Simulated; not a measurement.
# Si5W: a trial structure relaxed, part 2 of 2

The task: take a trial cell of Si5W to zero force and stress.

DFT PBE, scalar-relativistic, plane waves, PAW. Earlier steps stand in the parts before.

## 4. Relaxation on the finer mesh

The end of the coarse run is made exact in the group found at a tolerance of 0.06 Å and reduced to its primitive cell.

Contents of input.yaml:

```yaml
crystal:
  lattice:
    - [0.0, 3.4826070289, 3.4826070289]
    - [3.4826070289, 0.0, 3.4826070289]
    - [3.4826070289, 3.4826070289, 0.0]
  atoms:
    - { symbol: Si, position: [0.374593964, 0.374593964, 0.8762181081] }
    - { symbol: Si, position: [0.374593964, 0.8762181081, 0.374593964] }
    - { symbol: Si, position: [0.8762181081, 0.374593964, 0.374593964] }
    - { symbol: Si, position: [0.374593964, 0.374593964, 0.374593964] }
    - { symbol: Si, position: [0.75, 0.75, 0.75] }
    - { symbol: W, position: [0.0, 0.0, 0.0] }
basis:
  ecutwfc: 420
kpoints:
  mp_grid: { grid: [10, 10, 10] }
hamiltonian:
  xc: pbe
scf:
  occupations: { method: gaussian, width: 0.1 }
output:
  forces: true
  stress: true
  eigenvalues: true
  write_density: true
  write_potential: true
  elf: true
  volumetric_format: npy
relax:
  adjacent_minimum: "off"
  f_tol: 0.01
  max_steps: 80
  cell: { stress_tol: 0.05 }
```

Started as:

```sh
$ dft run input.yaml --threads 1 --pin off --max-ram 2560MiB --backend cpu --events-out ev --progress --plain --runs-dir out
```

Output:

```text
Warning: RAYON_NUM_THREADS=1 ignored (pool sized by the plan → 1); use --threads N
Engine: dft, x86_64-unknown-linux-gnu
Pseudopotentials: kind: paw
Pseudopotential: Si, paw, valence charge 4, recommended cutoff 420 eV (normal), Si.paw
Pseudopotential: W, paw, valence charge 14, recommended cutoff 420 eV (normal), W.paw
Functional definition: PBE
  parameter kappa = 0.804
  parameter beta = 0.06672455060314922
  exchange = pbe_x(kappa = kappa, mu = beta*pi^2/3)
  correlation = pbe_c(beta = beta)
Crystal: 6 atoms, lattice volume = 84.478 Å³
Basis set: ecut = 420 eV, 1639 PW (Γ), exchange–correlation on 72×72×72 points (8 copies of the dense FFT grid, shifted against one another)
Bands: 23, of which v1, the nominal top of the filled ones, is band 17 counted from 1 (16 counted from 0)
Symmetry: 24 space group operations
Space group: F-43m (ITA 216), of the structure as read, at distance tolerance 4.4e-5 Å
k-points: 47 of 1000 (time reversal used)
Non-local potential: Si, projectors of the file, l = 0: 2, l = 1: 2, l = 2: 2
Non-local potential: W, projectors of the file, l = 0: 3, l = 1: 2, l = 2: 2, l = 3: 1
PAW form: soft (Blöchl's): semilocal exchange-correlation on the pseudo side does not see the compensation charge
PAW one-centre angular grid: Si, 110 points (default); XC on 64 Gauss nodes
PAW one-centre angular grid: W, 590 points (default); XC on 64 Gauss nodes
Initial density: superposition of atomic densities (neutral atoms: chi_scale 0, normalization atom), corrected by the library's trained network
Initial wavefunctions: pseudopotential atomic-orbital guess
Functional: x = pbe(κ = 0.804, μ = 0.2195149727645171), c = pbe(β = 0.06672455060314922)
SCF iter   1: F=—  HF=-13560.273010 eV  |F-HF|=—  |Δ(HF+E_count)|=         —  Δρ=6.57e-3  dr2=8.68e-2  ethr=1.77e-3  ⟨swp⟩=6.0  Hψ=5786  notcnv=0
preconditioner: auto → Kerker (q_TF=auto, 2.344 Å⁻¹)  [metal: Δε(μ)=0.022 eV  Ē_g=7.329 eV  σ=0.100 eV  W_gap=0.12  n_scr=14 (ndim 8)  ℏωp=20.6 eV  f_vac=0.000  D(μ)=4.70/eV (n_scr^D=58)]
SCF iter   2: F=—  HF=-13560.262501 eV  |F-HF|=—  |Δ(HF+E_count)|=   1.05e-2  Δρ=3.59e-3  dr2=2.52e-2  ethr=2.55e-4  ⟨swp⟩=1.0  Hψ=1457  notcnv=0
SCF iter   3: F=—  HF=-13560.258126 eV  |F-HF|=—  |Δ(HF+E_count)|=   4.38e-3  Δρ=4.07e-4  dr2=2.43e-4  ethr=7.42e-5  ⟨swp⟩=2.1  Hψ=1307  notcnv=0
SCF iter   4: F=—  HF=-13560.258111 eV  |F-HF|=—  |Δ(HF+E_count)|=   1.49e-5  Δρ=9.37e-5  dr2=1.29e-5  ethr=7.16e-7  ⟨swp⟩=2.1  Hψ=1605  notcnv=0
SCF iter   5: F=—  HF=-13560.258101 eV  |F-HF|=—  |Δ(HF+E_count)|=   9.91e-6  Δρ=2.26e-5  dr2=4.99e-7  ethr=3.78e-8  ⟨swp⟩=2.4  Hψ=1651  notcnv=0
SCF iter   6: F=-13560.258101 eV  HF=-13560.258101 eV  |F-HF|=2.42e-8  |Δ(HF+E_count)|=   9.18e-8  Δρ=4.04e-6  dr2=2.87e-8  ethr=2.94e-10  ⟨swp⟩=12.6  Hψ=8100  notcnv=0
SCF 1 converged in 6 iterations: F = -13560.258101 eV  dr2 = 2.87e-8
relax step   1: F+E_penalty+E_count = -13560.25810078 eV  Δ(F+E_penalty+E_count) = +0.000e0 eV  max|allowed force component| = 2.106e-1 eV/Å  Δτ_max = 0.0000 Å  P = -0.639 GPa  Ω = 84.478 Å³  (6 SCF iters, dr2 threshold 1.00e-7 eV, accepted)
Crystal: 6 atoms, lattice volume = 84.104 Å³
Initial density: handed on by an earlier stage of this run
Initial wavefunctions: those handed on with the density
iter 1 solved again at ethr=7.85e-6 eV; its pass at ethr=3.10e-3 eV (dr2=2.67e-3 eV) is discarded
SCF iter   1: F=—  HF=-13560.266981 eV  |F-HF|=—  |Δ(HF+E_count)|=         —  Δρ=1.06e-3  dr2=2.87e-3  ethr=7.85e-6  ⟨swp⟩=2.5  Hψ=5490  notcnv=0
preconditioner: auto → Kerker (q_TF=auto, 2.346 Å⁻¹)  [metal: Δε(μ)=0.025 eV  Ē_g=7.335 eV  σ=0.100 eV  W_gap=0.14  n_scr=14 (ndim 8)  ℏωp=20.6 eV  f_vac=0.000  D(μ)=4.73/eV (n_scr^D=58)]
SCF iter   2: F=—  HF=-13560.266451 eV  |F-HF|=—  |Δ(HF+E_count)|=   5.30e-4  Δρ=5.77e-4  dr2=8.31e-4  ethr=7.85e-6  ⟨swp⟩=1.0  Hψ=1081  notcnv=0
SCF iter   3: F=—  HF=-13560.266217 eV  |F-HF|=—  |Δ(HF+E_count)|=   2.34e-4  Δρ=5.94e-5  dr2=2.73e-6  ethr=2.44e-6  ⟨swp⟩=2.1  Hψ=1539  notcnv=0
SCF iter   4: F=—  HF=-13560.266205 eV  |F-HF|=—  |Δ(HF+E_count)|=   1.24e-5  Δρ=1.27e-5  dr2=1.14e-7  ethr=8.04e-9  ⟨swp⟩=2.0  Hψ=1706  notcnv=0
iter 5 did not close the SCF: its close was put off for the readings that it lacked (scf_convergence_deferred on its scf_iter line)
SCF iter   5: F=-13560.266205 eV  HF=-13560.266205 eV  |F-HF|=1.15e-10  |Δ(HF+E_count)|=   1.57e-8  Δρ=1.09e-6  dr2=7.47e-10  ethr=3.35e-10  ⟨swp⟩=2.6  Hψ=1616  notcnv=0
SCF iter   6: F=-13560.266205 eV  HF=-13560.266205 eV  |F-HF|=3.64e-12  |Δ(HF+E_count)|=  6.73e-11  Δρ=1.77e-7  dr2=1.75e-11  ethr=2.20e-12  ⟨swp⟩=4.6  Hψ=5557  notcnv=0
SCF 2 converged in 6 iterations: F = -13560.266205 eV  dr2 = 1.75e-11
relax step   2: F+E_penalty+E_count = -13560.26620509 eV  Δ(F+E_penalty+E_count) = -8.104e-3 eV  max|allowed force component| = 1.030e-1 eV/Å  Δτ_max = 0.0065 Å  P = -0.157 GPa  Ω = 84.104 Å³  energy of the carried Pulay correction = +7.985e-5 eV  (6 SCF iters, dr2 threshold 6.00e-7 eV, accepted)
Crystal: 6 atoms, lattice volume = 84.005 Å³
iter 1 solved again at ethr=6.09e-6 eV; its pass at ethr=3.10e-3 eV (dr2=2.07e-3 eV) is discarded
SCF iter   1: F=—  HF=-13560.269106 eV  |F-HF|=—  |Δ(HF+E_count)|=         —  Δρ=9.37e-4  dr2=2.25e-3  ethr=6.09e-6  ⟨swp⟩=2.2  Hψ=5303  notcnv=0
preconditioner: auto → Kerker (q_TF=auto, 2.347 Å⁻¹)  [metal: Δε(μ)=0.005 eV  Ē_g=7.344 eV  σ=0.100 eV  W_gap=0.03  n_scr=14 (ndim 8)  ℏωp=20.7 eV  f_vac=0.000  D(μ)=4.72/eV (n_scr^D=58)]
SCF iter   2: F=—  HF=-13560.268648 eV  |F-HF|=—  |Δ(HF+E_count)|=   4.58e-4  Δρ=5.20e-4  dr2=6.86e-4  ethr=6.09e-6  ⟨swp⟩=1.1  Hψ=1084  notcnv=0
SCF iter   3: F=—  HF=-13560.268448 eV  |F-HF|=—  |Δ(HF+E_count)|=   2.00e-4  Δρ=5.18e-5  dr2=1.17e-6  ethr=2.02e-6  ⟨swp⟩=2.2  Hψ=1594  notcnv=0
SCF iter   4: F=—  HF=-13560.268442 eV  |F-HF|=—  |Δ(HF+E_count)|=   6.31e-6  Δρ=1.02e-5  dr2=5.62e-8  ethr=3.43e-9  ⟨swp⟩=2.1  Hψ=1688  notcnv=0
iter 5 did not close the SCF: its close was put off for the readings that it lacked (scf_convergence_deferred on its scf_iter line)
SCF iter   5: F=-13560.268442 eV  HF=-13560.268442 eV  |F-HF|=2.73e-11  |Δ(HF+E_count)|=   3.58e-9  Δρ=8.71e-7  dr2=3.56e-10  ethr=1.65e-10  ⟨swp⟩=1.3  Hψ=1194  notcnv=0
SCF iter   6: F=-13560.268442 eV  HF=-13560.268442 eV  |F-HF|=1.82e-12  |Δ(HF+E_count)|=  1.38e-10  Δρ=1.22e-7  dr2=8.78e-12  ethr=1.05e-12  ⟨swp⟩=4.9  Hψ=5676  notcnv=0
SCF 3 converged in 6 iterations: F = -13560.268442 eV  dr2 = 8.78e-12
relax step   3: F+E_penalty+E_count = -13560.26844155 eV  Δ(F+E_penalty+E_count) = -2.236e-3 eV  max|allowed force component| = 4.421e-3 eV/Å  Δτ_max = 0.0063 Å  P = -0.053 GPa  Ω = 84.005 Å³  energy of the carried Pulay correction = +1.011e-4 eV  (6 SCF iters, dr2 threshold 6.00e-7 eV, accepted)
Crystal: 6 atoms, lattice volume = 83.959 Å³
iter 1 solved again at ethr=1.67e-8 eV; its pass at ethr=3.10e-3 eV (dr2=5.67e-6 eV) is discarded
SCF iter   1: F=—  HF=-13560.268472 eV  |F-HF|=—  |Δ(HF+E_count)|=         —  Δρ=5.29e-5  dr2=6.24e-6  ethr=1.67e-8  ⟨swp⟩=2.0  Hψ=5910  notcnv=0
preconditioner: auto → Kerker (q_TF=auto, 2.347 Å⁻¹)  [metal: Δε(μ)=0.005 eV  Ē_g=7.343 eV  σ=0.100 eV  W_gap=0.03  n_scr=14 (ndim 8)  ℏωp=20.7 eV  f_vac=0.000  D(μ)=4.71/eV (n_scr^D=58)]
SCF iter   2: F=—  HF=-13560.268461 eV  |F-HF|=—  |Δ(HF+E_count)|=   1.19e-5  Δρ=2.92e-5  dr2=1.84e-6  ethr=1.67e-8  ⟨swp⟩=1.0  Hψ=1083  notcnv=0
SCF iter   3: F=—  HF=-13560.268460 eV  |F-HF|=—  |Δ(HF+E_count)|=   5.11e-7  Δρ=3.15e-6  dr2=1.04e-8  ethr=5.40e-9  ⟨swp⟩=2.0  Hψ=1505  notcnv=0
iter 4 did not close the SCF: its close was put off for the readings that it lacked (scf_convergence_deferred on its scf_iter line)
SCF iter   4: F=-13560.268460 eV  HF=-13560.268460 eV  |F-HF|=1.36e-10  |Δ(HF+E_count)|=   1.97e-9  Δρ=6.31e-7  dr2=3.07e-10  ethr=3.06e-11  ⟨swp⟩=2.0  Hψ=1680  notcnv=0
iter 5 did not close the SCF: its close was put off for the readings that it lacked (scf_convergence_deferred on its scf_iter line)
SCF iter   5: F=-13560.268460 eV  HF=-13560.268460 eV  |F-HF|=1.82e-12  |Δ(HF+E_count)|=  4.73e-11  Δρ=5.87e-8  dr2=2.78e-12  ethr=1.00e-12  ⟨swp⟩=2.3  Hψ=1635  notcnv=0
SCF iter   6: F=-13560.268460 eV  HF=-13560.268460 eV  |F-HF|=1.82e-12  |Δ(HF+E_count)|=  9.09e-12  Δρ=1.07e-8  dr2=1.08e-13  ethr=1.00e-12  ⟨swp⟩=4.1  Hψ=4396  notcnv=0
SCF 4 converged in 6 iterations: F = -13560.268460 eV  dr2 = 1.08e-13
relax step   4: F+E_penalty+E_count = -13560.26846002 eV  Δ(F+E_penalty+E_count) = -1.847e-5 eV  max|allowed force component| = 1.755e-4 eV/Å  Δτ_max = 0.0003 Å  P = +0.019 GPa  Ω = 83.959 Å³  energy of the carried Pulay correction = +1.110e-4 eV  (6 SCF iters, accepted)
Initial wavefunctions: pseudopotential atomic-orbital guess (no wavefunctions were taken with the density)
iter 1 solved again at ethr=3.75e-7 eV; its pass at ethr=3.10e-3 eV (dr2=1.27e-4 eV) is discarded
SCF iter   1: F=—  HF=-13560.268364 eV  |F-HF|=—  |Δ(HF+E_count)|=         —  Δρ=7.78e-6  dr2=8.22e-9  ethr=3.75e-7  ⟨swp⟩=2.6  Hψ=8171  notcnv=0
eigensolver tolerance schedule: the retry pair's looser diagonalisation over-reported the residual by 15497.56 of it (diagonalisation noise at an unbounded share of the residual, at the tolerance the schedule requests for it); recorded, not acted on — ethr = c·dr2/N_el stays at c = 1.0e-1
SCF iter   2: F=—  HF=-13560.268354 eV  |F-HF|=—  |Δ(HF+E_count)|=   1.05e-5  Δρ=4.00e-6  dr2=1.77e-9  ethr=2.42e-11  ⟨swp⟩=3.3  Hψ=2490  notcnv=0
SCF iter   3: F=—  HF=-13560.268354 eV  |F-HF|=—  |Δ(HF+E_count)|=   2.74e-9  Δρ=7.30e-7  dr2=1.08e-10  ethr=5.19e-12  ⟨swp⟩=2.7  Hψ=1831  notcnv=0
iter 4 did not close the SCF: its close was put off for the readings that it lacked (scf_convergence_deferred on its scf_iter line)
SCF iter   4: F=-13560.268354 eV  HF=-13560.268354 eV  |F-HF|=2.36e-11  |Δ(HF+E_count)|=  1.04e-10  Δρ=1.38e-7  dr2=2.68e-11  ethr=1.00e-12  ⟨swp⟩=1.0  Hψ=1081  notcnv=0
iter 5 did not close the SCF: its close was put off for the readings that it lacked (scf_convergence_deferred on its scf_iter line)
SCF iter   5: F=-13560.268354 eV  HF=-13560.268354 eV  |F-HF|=5.46e-12  |Δ(HF+E_count)|=  1.82e-12  Δρ=2.21e-8  dr2=6.36e-13  ethr=1.00e-12  ⟨swp⟩=1.0  Hψ=1081  notcnv=0
iter 6 did not close the SCF: its close was put off for the readings that it lacked (scf_convergence_deferred on its scf_iter line)
SCF iter   6: F=-13560.268354 eV  HF=-13560.268354 eV  |F-HF|=1.82e-12  |Δ(HF+E_count)|=  1.82e-12  Δρ=4.72e-9  dr2=2.28e-14  ethr=1.00e-12  ⟨swp⟩=1.0  Hψ=1081  notcnv=0
iter 7 did not close the SCF: its close was put off for the readings that it lacked (scf_convergence_deferred on its scf_iter line)
SCF iter   7: F=-13560.268354 eV  HF=-13560.268354 eV  |F-HF|=3.64e-12  |Δ(HF+E_count)|=  3.64e-12  Δρ=4.68e-10  dr2=2.81e-16  ethr=1.00e-12  ⟨swp⟩=1.0  Hψ=1081  notcnv=0
SCF iter   8: F=-13560.268354 eV  HF=-13560.268354 eV  |F-HF|=5.46e-12  |Δ(HF+E_count)|=    0.00e0  Δρ=2.13e-10  dr2=7.32e-17  ethr=1.00e-12  ⟨swp⟩=2.1  Hψ=2899  notcnv=0
SCF 5 converged in 8 iterations: F = -13560.268354 eV  dr2 = 7.32e-17
relax step   5: F+E_penalty+E_count = -13560.26835356 eV  Δ(F+E_penalty+E_count) = +1.065e-4 eV  max|allowed force component| = 1.672e-4 eV/Å  Δτ_max = 0.0000 Å  P = +0.018 GPa  Ω = 83.959 Å³  stress off target by 1.77e-2 GPa  SCF on the basis re-selected at this cell (its energy is not comparable with the rows above)  (8 SCF iters)
basis re-selected at this cell: Δ(F+E_penalty+E_count) = +1.065e-4 eV, ΔP = -0.001 GPa vs the last step (what re-selecting the basis moved, of the pressure what is left beyond the Pulay correction that the steps carried, after the strain that the cell walked since its last selection, with what the two solves' SCF thresholds leave and, on support functions, any second-order correction that the steps lacked; it is no measure of the basis error at this ecutwfc). This SCF's stress stands 1.77e-2 GPa from its target on what of the cell is left free (relax.cell.stress_tol is 5.00e-2 GPa) and its largest allowed force component is 1.67e-4 eV/Å (relax.f_tol is 1.00e-2 eV/Å): within both
SCF converged after 8 iterations
Free energy (F): -13560.268354 eV
Harris-Foulkes:  -13560.268354 eV  (|F-HF|=5.46e-12)
Internal energy: -13560.244795 eV  (E = F + TS)
E sigma→0 (E₀):  -13560.256574 eV
Entropy (-TS):   -0.023559 eV (-3.926 meV/atom)
Fermi energy:    14.056143 eV
--- Per-component energies (eV) ---
  E_band       = -56.804493
  E_kinetic    = 663.349882
  E_local      = -1089.627314  (includes V_loc(G=0)·N_el)
  E_nonlocal   = 128.212309
  E_hartree    = 429.054379
  E_xc         = -549.231501
  E_vxc        = -481.038562  (∫ρ·V_xc dr)
  E_paw        = -11124.426396  (= ΣΔE_a)
  E_vpaw       = -135.809539  (= ΣTr[D̂ρ^β])
  E_aug_tail   = -0.000026  (compensation charges beyond the density's cutoff)
  E_ewald      = -2017.576127
  E_smearing   = -0.023559  (= −TS)
  E_closure    = 0.000000  (closes the sum)
  Σ components = -13560.268354   (vs F -13560.268354, Δ=0.00e0)
--- Forces (eV/Å), atoms counted from 1 ---
  atom   1  Si    -0.00016719    -0.00016719     0.00016719
  atom   2  Si    -0.00016719     0.00016719    -0.00016719
  atom   3  Si     0.00016719    -0.00016719    -0.00016719
  atom   4  Si     0.00016719     0.00016719     0.00016719
  atom   5  Si     0.00000000    -0.00000000     0.00000000
  atom   6  W     -0.00000000     0.00000000     0.00000000
  max |Σ_I F_I| component: 9.17e-17 eV/Å
--- Stress (GPa, compression-positive) ---
        0.017734       0.000000       0.000000
        0.000000       0.017734      -0.000000
        0.000000      -0.000000       0.017734
  P = ⅓ Tr σ = 0.0177 GPa (0.177 kbar)
--- Band table (eV; the first three rows and the last of 47) ---
  k-point 0: bands = ["-60.7847", "-24.9999", "-24.9999", "-24.9999", "-1.0706", "5.7947", "7.1465", "7.1465", "7.1465", "7.8236", "8.3172", "8.3172", "8.3172", "9.2952", "9.2952", "12.8699", "12.8699", "12.8699", "15.3525", "15.6443", "15.6443", "15.6443", "16.8237"]
  k-point 1: bands = ["-60.7847", "-25.0002", "-25.0000", "-25.0000", "-0.9815", "5.3314", "6.6352", "7.0551", "7.0551", "8.0305", "8.2436", "8.2436", "9.3241", "9.5661", "9.5661", "12.2852", "12.8641", "12.8641", "15.5434", "15.6438", "15.6438", "16.3342", "16.8804"]
  k-point 2: bands = ["-60.7847", "-25.0009", "-25.0001", "-25.0001", "-0.7180", "4.3409", "6.1049", "6.8252", "6.8252", "8.2232", "8.2232", "8.7145", "10.0886", "10.0886", "10.5349", "11.7843", "12.8797", "12.8797", "15.5977", "15.6309", "15.6309", "17.0741", "17.0741"]
  k-point 46: bands = ["-60.7847", "-25.0022", "-25.0016", "-25.0011", "1.6097", "1.8229", "3.6036", "4.5564", "7.4844", "8.6309", "8.9386", "9.7663", "11.5382", "11.6679", "12.5559", "13.0916", "14.1131", "14.3422", "14.5045", "15.0770", "16.4584", "16.7996", "17.2000"]
--- Relaxed structure (4 steps of the walk, 4 accepted, 1 SCFs on fresh bases) ---
  F+E_penalty+E_count = -13560.26835356 eV   max|allowed force component| = 1.672e-4 eV/Å   (the final SCF, on the basis selected at the relaxed cell)
  cell:  # Å, volume = 83.9586 Å³
    - [-8.534748155100116e-34, 3.4754549440206888, 3.4754549440206888]
    - [3.4754549440206888, 6.751367943586658e-34, 3.4754549440206888]
    - [3.4754549440206888, 3.4754549440206888, -2.445778575789883e-33]
  atoms:
    - { symbol: Si, position: [0.3756361271030222, 0.3756361271030222, 0.8730916186909332] }
    - { symbol: Si, position: [0.3756361271030222, 0.8730916186909332, 0.3756361271030222] }
    - { symbol: Si, position: [0.8730916186909332, 0.3756361271030222, 0.3756361271030222] }
    - { symbol: Si, position: [0.3756361271030222, 0.3756361271030222, 0.3756361271030222] }
    - { symbol: Si, position: [0.7499999999999999, 0.7499999999999999, 0.7499999999999999] }
    - { symbol: W, position: [9.663864501014723e-20, -3.307765701689627e-20, -1.2323048692569725e-20] }
```

It took 93 s on 1 thread of Intel Xeon at 2.50GHz (Skylake/Cascade Lake), shared host; peak memory 0.41 GiB.

Relaxation path:

```csv
step,energy from step 1 (eV/cell),largest force component (eV/Å),pressure (GPa),volume (Å³)
1,0.0000,0.2106,-0.64,84.48
2,-0.0081,0.1030,-0.16,84.10
3,-0.0103,0.0044,-0.05,84.00
4,-0.0104,0.0002,0.02,83.96
5,-0.0103,0.0002,0.02,83.96
```

Step 1 is the start. Step 5 repeats the geometry before it on a plane-wave basis chosen anew for that cell, so its energy need not be comparable with the rows above.

Lengths and angles in the start's conventional setting:

|  | before | after | change |
| --- | --- | --- | --- |
| a (Å) | 6.965 | 6.951 | -0.2 % |
| b (Å) | 6.965 | 6.951 | -0.2 % |
| c (Å) | 6.965 | 6.951 | -0.2 % |
| volume (Å³/atom) | 14.08 | 13.99 | -0.6 % |
| shortest distance (Å) | 2.455 | 2.445 | -0.4 % |
| space group (0.01 Å) | F-43m | F-43m | same |

The run keeps the 24 symmetry operations of the start, so it could not have lowered the symmetry.

Axes a, b and c in the maps are those of this run's conventional cell (a, b, c = 6.951, 6.951, 6.951 Å).

Density in a lattice plane of the grid's cell (edges 6.95 and 6.95 Å, at 0.124 of the third edge), which holds Si.

Ten even steps from ' ' (0.11 e/Å³) to '@' (1.41 e/Å³):
```
**++::........::......::::........        ..::++
::::........::..      ..::....            ....::
............::..      ......    ................
  ..........::::......::....  ..............    
....::::::::::::::::::....    ..............    
..::......::::..........      ..............  ..
....      ..::............................    ..
::..      ..::........::::::....            ....
::::......::........::++**++::..        ........
::::::::......  ....--##@@##--....  ......::::::
::........        ..::++**++::........::......::
::....            ....::::::........::..      ..
....    ............................::..      ..
....  ..............      ..........::::......::
..    ..............    ....::::::::::::::::::..
      ..............  ....::......::::..........
..................    ......      ..::..........
::::....            ....::..      ..::........::
**++::..        ........::::......::........::++
@@##--....  ......::::::::::::::......  ....--##
```
Columns run along the first of these edges and rows up along the second, over one cell in 24 and 20 even steps from the bottom left corner. Atoms in the plane (fractional): Si at (0.12, 0.62), Si at (0.62, 0.12), Si at (0.38, 0.88), Si at (0.88, 0.38).

ELF in the same plane.

Ten even steps from '0' (0.22) to '9' (0.68):
```
320026873248975443321002
000147951314852123454200
012357951314752236788520
356777984347742468999732
589998899998533689998633
774348977765323799986424
741315975321002588763225
841315974100000245432125
984237862002320012334457
998777531003530013577789
975443321002320026873248
852123454200000147951314
752236788520012357951314
742468999732356777984347
533689998633589998899998
323799986424774348977765
002588763225741315975321
000245432125841315974100
320012334457984237862002
530013577789998777531003
```
Columns run along the first of these edges and rows up along the second, over one cell in 24 and 20 even steps from the bottom left corner. Atoms in the plane (fractional): Si at (0.12, 0.62), Si at (0.62, 0.12), Si at (0.38, 0.88), Si at (0.88, 0.38).

Both are smooth fields of the valence electrons: close to the nuclei they are not physical.

Maxima of ELF outside the ion cores: 0.77 in the shell around Si, 0.9 Å from Si; 0.72 on the Si–Si line, 1.0 Å from Si; 0.70 beside Si, off the lines to its neighbours, 1.0 Å from Si.

## 5. Outcome

What follows sums up all 2 parts. Changes of volume or cell count from the first structure of part 1.

| quantity | value |
| --- | --- |
| symmetry at the end (tolerance 0.05 Å) | space group F-43m (No. 216) |
| conventional cell | a = 6.951 Å, b = 6.951 Å, c = 6.951 Å, α = 90.00°, β = 90.00°, γ = 90.00° |
| volume | 13.99 Å³/atom |
| energy over the elements | +0.60 eV/atom |
| gap on the mesh | none (metal) |

**Reading.** The space group F-43m (No. 216) is kept, and the volume per atom shrinks by 7.0 % from the first guess. The formation energy is positive, so the separate elements lie lower. No finished test with a distortion of lower symmetry is shown, so the end may be a saddle point. The runs treat W without spin-orbit coupling.
